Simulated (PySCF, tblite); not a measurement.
**C4H4BrOPS: geometry, infrared bands and NMR shifts**

Wanted: the infrared bands and NMR shifts of C4H4BrOPS (`COc1scpc1Br`), by calculation.

The runs use tblite 0.8.0 and PySCF 2.14.0, with density-fitted response routines of our own; the level of theory stands in each step. All values are computed, except where a source is named. Atoms are numbered from 0 throughout.

**1. Starting geometry**

12 atoms, charge 0, multiplicity 1; geometry from: force field or distance geometry start.

Bonds of the start (Å): C0–O1 1.42, O1–C2 1.35, C2–S3 1.74, S3–C4 1.70, C4–P5 1.82, P5–C6 1.83, C6–Br7 1.92, C6–C2 1.40, C0–H8 1.10, C0–H9 1.09, C0–H10 1.10, C4–H11 1.08.

**2. Geometry optimisation with GFN2-xTB**

The job: settings as JSON, then the geometry in Å.

```
{"job": {"kind": "relax", "xc": "GFN2-xTB", "basis": "xTB"}, "charge": 0, "multiplicity": 1}
C     -1.801800    -0.656100     1.123800
O     -1.081900     0.503200     0.722700
C      0.051400     0.340200    -0.001200
S      0.639800    -1.212600    -0.514200
C      2.011000    -0.633600    -1.345100
P      2.342300     1.155100    -1.443200
C      0.833900     1.409200    -0.444400
Br     0.392700     3.230500    -0.015100
H     -2.667800    -0.319600     1.709400
H     -1.215000    -1.306800     1.772200
H     -2.195500    -1.198000     0.252300
H      2.692100    -1.312200    -1.843200
```

On the command line:

```sh
$ OMP_NUM_THREADS=1 python probes_run.py task.json out
```

One launch serves the whole session: the jobs run in the order shown.

Log:

```text
step      E/eV     max force
  0    -665.76131    3.877
  1    -666.02573    1.659
  2    -666.07412    0.899
  3    -666.08706    0.300
  4    -666.09638    0.261
  5    -666.10363    0.314
  6    -666.11043    0.290
  7    -666.11543    0.201
  8    -666.11818    0.152
  9    -666.12034    0.157
 10    -666.12255    0.140
 11    -666.12479    0.137
 12    -666.12660    0.121
 13    -666.12775    0.099
 14    -666.12838    0.069
 15    -666.12877    0.049
 16    -666.12904    0.038
 17    -666.12920    0.030
 18    -666.12927    0.019
 19    -666.12932    0.017
 20    -666.12935    0.023
 21    -666.12937    0.022
 22    -666.12940    0.018
 23    -666.12944    0.020
 24    -666.12948    0.018
 25    -666.12954    0.023
 26    -666.12958    0.018
 27    -666.12960    0.012
 28    -666.12962    0.013
 29    -666.12965    0.016
 30    -666.12967    0.013
 31    -666.12968    0.006
```

Hardware: 1 thread of Arm Neoverse V1, shared host.

The steps of the relaxation:

```csv
step,energy from step 0 (eV),largest force (eV/Å)
0,0.0000,3.8774
1,-0.2644,1.6586
2,-0.3128,0.8994
3,-0.3257,0.3003
4,-0.3351,0.2614
5,-0.3423,0.3140
6,-0.3491,0.2901
7,-0.3541,0.2014
8,-0.3569,0.1523
9,-0.3590,0.1570
10,-0.3612,0.1405
11,-0.3635,0.1375
12,-0.3653,0.1207
13,-0.3664,0.0987
14,-0.3671,0.0691
15,-0.3675,0.0487
16,-0.3677,0.0381
17,-0.3679,0.0295
18,-0.3680,0.0193
19,-0.3680,0.0171
20,-0.3680,0.0227
21,-0.3681,0.0217
22,-0.3681,0.0177
23,-0.3681,0.0195
24,-0.3682,0.0176
25,-0.3682,0.0232
26,-0.3683,0.0177
27,-0.3683,0.0121
28,-0.3683,0.0130
29,-0.3683,0.0158
30,-0.3684,0.0129
31,-0.3684,0.0062
```

Close pairs (by a distance rule), those that changed most:

```
  bond  before (Å)  after (Å)  change (Å)
 C4–P5       1.822      1.700      -0.122
 P5–C6       1.827      1.774      -0.053
 C2–C6       1.397      1.364      -0.033
C6–Br7       1.923      1.902      -0.020
 O1–C2       1.355      1.338      -0.017
 C0–O1       1.422      1.408      -0.015
 S3–C4       1.705      1.719      +0.014
 C0–H8       1.098      1.088      -0.010
```

The end geometry stands in the next job.

**3. Vibrational analysis with GFN2-xTB**

The job: settings as JSON, then the geometry in Å.

```
{"job": {"kind": "ir", "xc": "GFN2-xTB", "basis": "xTB"}, "charge": 0, "multiplicity": 1}
C     -1.765055    -0.631361     1.096803
O     -1.055812     0.524649     0.719411
C      0.052764     0.362168    -0.011419
S      0.623056    -1.204408    -0.496122
C      1.995073    -0.605606    -1.340697
P      2.271620     1.070418    -1.396142
C      0.821802     1.407892    -0.431793
Br     0.309617     3.180627     0.030546
H     -2.617807    -0.283362     1.675614
H     -1.143214    -1.290450     1.711098
H     -2.112474    -1.184251     0.218010
H      2.621629    -1.347003    -1.801336
```

Log:

```text
mode    cm-1     km/mol
  1      78.7      2.67
  2     113.4      0.03
  3     115.0      0.10
  4     183.6      0.03
  5     209.2      0.38
  6     246.2      2.38
  7     275.6      6.53
  8     319.2      0.70
  9     397.8      0.84
 10     477.5      0.12
 11     484.4      6.45
 12     548.3     19.30
 13     664.0      7.09
 14     759.8      2.74
 15     805.8      6.79
 16     934.9     12.82
 17     978.1      3.70
 18    1041.2     10.47
 19    1121.3      2.35
 20    1137.0     32.27
 21    1167.5     14.40
 22    1204.2    124.81
 23    1401.3      1.59
 24    1456.1     14.34
 25    1464.1      2.77
 26    1492.0    217.24
 27    2939.3     19.61
 28    2953.6     17.18
 29    3042.3      4.11
 30    3130.7      0.64
```

The strongest bands and the atoms that carry them (share of the mass-weighted mode):

| cm⁻¹ | km/mol | atoms |
| --- | --- | --- |
| 548 | 19.3 | O1 41 %, P5 16 %, S3 15 %, C2 11 % |
| 1137 | 32.3 | O1 24 %, C0 23 %, H8 16 % |
| 1168 | 14.4 | H11 38 %, C4 32 % |
| 1204 | 124.8 | O1 30 %, C2 29 % |
| 1456 | 14.3 | H8 51 %, H10 22 %, H9 22 % |
| 1492 | 217.2 | C2 59 %, C6 32 % |
| 2939 | 19.6 | H10 49 %, H9 42 % |
| 2954 | 17.2 | H9 51 %, H10 45 % |

**4. NMR shieldings: PBE0/pcSseg-1**

Settings changed since step 3:

```diff
@@ -1,2 +1,2 @@
-{"job": {"kind": "ir", "xc": "GFN2-xTB", "basis": "xTB"}, "charge": 0, "multiplicity": 1}
+{"job": {"kind": "nmr", "xc": "PBE0", "basis": "pcSseg-1"}, "charge": 0, "multiplicity": 1}
 C     -1.765055    -0.631361     1.096803
```

With the program's defaults for keys left out, this is: GIAO PBE0/pcSseg-1 NMR shielding, non-relativistic, gas phase.

Log:

```text
coarse grid: 55848 points
cycle   1  E = -3542.5002976494  dE =  2.363e-01  |g| = 8.403e-01  |ddm| = 3.868e+00
cycle   2  E = -3542.4494748798  dE =  5.082e-02  |g| = 8.036e-01  |ddm| = 1.094e+00
cycle   3  E = -3542.5426929386  dE = -9.322e-02  |g| = 2.763e-01  |ddm| = 8.592e-01
cycle   4  E = -3542.5565411029  dE = -1.385e-02  |g| = 5.105e-02  |ddm| = 2.223e-01
cycle   5  E = -3542.5567355838  dE = -1.945e-04  |g| = 2.793e-02  |ddm| = 6.952e-02
cycle   6  E = -3542.5569436669  dE = -2.081e-04  |g| = 5.731e-03  |ddm| = 3.352e-02
cycle   7  E = -3542.5569503885  dE = -6.722e-06  |g| = 2.401e-03  |ddm| = 8.450e-03
final grid: 114280 points
cycle   8  E = -3542.5569537613  dE =  4.409e-06  |g| = 4.656e-03  |ddm| = 8.237e-03
cycle   9  E = -3542.5569352721  dE =  1.849e-05  |g| = 9.355e-03  |ddm| = 1.486e-02
cycle  10  E = -3542.5569597480  dE = -2.448e-05  |g| = 8.078e-04  |ddm| = 9.824e-03
cycle  11  E = -3542.5569599194  dE = -1.713e-07  |g| = 7.580e-05  |ddm| = 9.300e-04
cycle  12  E = -3542.5569599209  dE = -1.513e-09  |g| = 2.080e-05  |ddm| = 1.019e-04
cycle  13  E = -3542.5569599210  dE = -6.457e-11  |g| = 6.639e-06  |ddm| = 2.469e-05
converged SCF energy = -3542.5569599210

GIAO shielding tensors (ppm)
atom      isotropic    diamagn.    paramagn.     s11        s22        s33       span
  0 C      125.520     246.418    -120.899     93.705    100.530    182.323     88.617
  1 O      209.841     395.505    -185.663     79.650    257.958    291.916    212.266
  2 C       10.301     257.301    -247.000    -57.258     22.500     65.661    122.919
  3 S      234.170    1058.322    -824.151    111.847    217.832    372.832    260.985
  4 C       37.078     265.162    -228.084   -113.066     64.019    160.280    273.346
  5 P       85.697     965.375    -879.678   -199.960     97.457    359.594    559.554
  6 C       56.144     259.257    -203.113    -10.525     72.456    106.502    117.027
  7 Br    2142.061    3120.045    -977.984   1468.578   2114.633   2842.972   1374.393
  8 H       27.130      27.782      -0.651     22.139     25.545     33.706     11.567
  9 H       27.774      29.427      -1.654     23.928     25.424     33.970     10.043
 10 H       27.770      29.416      -1.647     23.916     25.428     33.966     10.050
 11 H       23.865      30.109      -6.243     21.801     24.306     25.489      3.688
```

Wall time 33 s (1 thread of Arm Neoverse V1, shared host); peak memory 1 GiB.

The references, computed at this level on geometries of the same kind, shield at (ppm): 1H TMS 31.72, 13C TMS 186.9, 17O H2O 336.1, 31P H3PO4 318.4, 33S CS2 504, 79Br HBr 2622. Their shielding less the atom's gives the shift. The references are single molecules in the gas phase, so shifts against H2O, NH3, PH3, H3PO4 or CFCl3 are not on the usual liquid scales and can be off by tens of ppm. Atoms listed in one row are averaged.

```
      atoms                                         environment  σ (ppm)  δ (ppm)  δ scaled to CDCl3
         C2                      aromatic carbon bearing oxygen     10.3    176.6              166.1
         C4                 aromatic CH next to the ring sulfur     37.1    149.8              139.9
         C6                     aromatic carbon bearing bromine     56.1    130.8              110.9
         C0                           methyl carbon bonded to O    125.5     61.4               58.0
        H11  hydrogen on an aromatic CH next to the ring sulfur    23.87     7.85               7.51
H8, H9, H10             hydrogen on a methyl carbon bonded to O    27.56     4.16               4.03
         O1                                        ether oxygen    209.8    126.2                  –
         S3                                aromatic ring sulfur      234      270                  –
         P5      phosphorus bonded to 2 C, in a 5-membered ring     85.7    232.7                  –
        Br7                                 bromine bonded to C     2142      480                  –
```

The scaled column applies a straight-line fit of computed shieldings to shifts measured in CDCl3, with any fitted terms for Cl, Br or S neighbours (root-mean-square error 0.16 ppm for H, 1.9 ppm for C).

Charges from the same density, by scheme (e):

```
atoms  Mulliken    IAO  Hirshfeld  ESP fit
   C0     -0.05  -0.22      -0.03    -0.02
   O1     -0.43  -0.29      -0.10    -0.33
   C2      0.20   0.05       0.04     0.36
   S3      0.26   0.34       0.12    -0.01
   C4     -0.56  -0.59      -0.15    -0.31
   P5      0.56   0.40       0.08     0.01
   C6     -0.49  -0.37      -0.12    -0.20
  Br7     -0.05   0.03      -0.03    -0.02
```

Mayer bond orders: C0–O1 0.89, O1–C2 1.08, C2–S3 1.13, S3–C4 1.13, C4–P5 1.47, P5–C6 1.08, C6–Br7 1.08, C6–C2 1.42.

Ring of atoms C2, S3, C4, P5, C6: NICS(0) -11.4, NICS(1) -10.1, NICS(1)zz -20.9 ppm (means of both faces).

**5. Summary of results**

| quantity | value |
| --- | --- |
| strongest single infrared mode (GFN2-xTB) | 1492 cm⁻¹, 217 km/mol |
| zero-point energy (GFN2-xTB) | 44.5 kcal/mol |
| 13C shifts against TMS (PBE0/pcSseg-1) | 176.6, 149.8, 130.8, 61.4 ppm |
| 1H shifts against TMS (PBE0/pcSseg-1, means over atoms taken as alike) | 7.85, 4.16 ppm |
| 17O shifts against H2O (PBE0/pcSseg-1) | 126.2 ppm |
| 33S shifts against CS2 (PBE0/pcSseg-1) | 270 ppm |
| 31P shifts against H3PO4 (PBE0/pcSseg-1) | 232.7 ppm |
| 79Br shifts against HBr (PBE0/pcSseg-1) | 480 ppm |

Over 31 steps the energy fell by 0.368 eV; of the close pairs, C4–P5 changed most, 1.822 to 1.700 Å. All 30 modes are real, so the xTB geometry is a minimum. The strongest single mode, at 1492 cm⁻¹, moves mainly C2 and C6. GFN2-xTB is a fitted tight-binding method: band positions and strengths are rough. Its intensities can rank the bands wrongly. C6 stands next to heavy halogen, whose spin-orbit shielding this run leaves out, so the computed shift lies too far downfield, most of all for carbon beside Br or I. At PBE0/pcSseg-1: The widest tensor belongs to Br7: span 1374 ppm, with a paramagnetic part of -978 ppm. NICS(1)zz of -21 ppm above the planar ring from C2 marks a diatropic (aromatic) ring current. Spin-orbit coupling is left out, which matters for shieldings and couplings at and beside the heavy atoms.
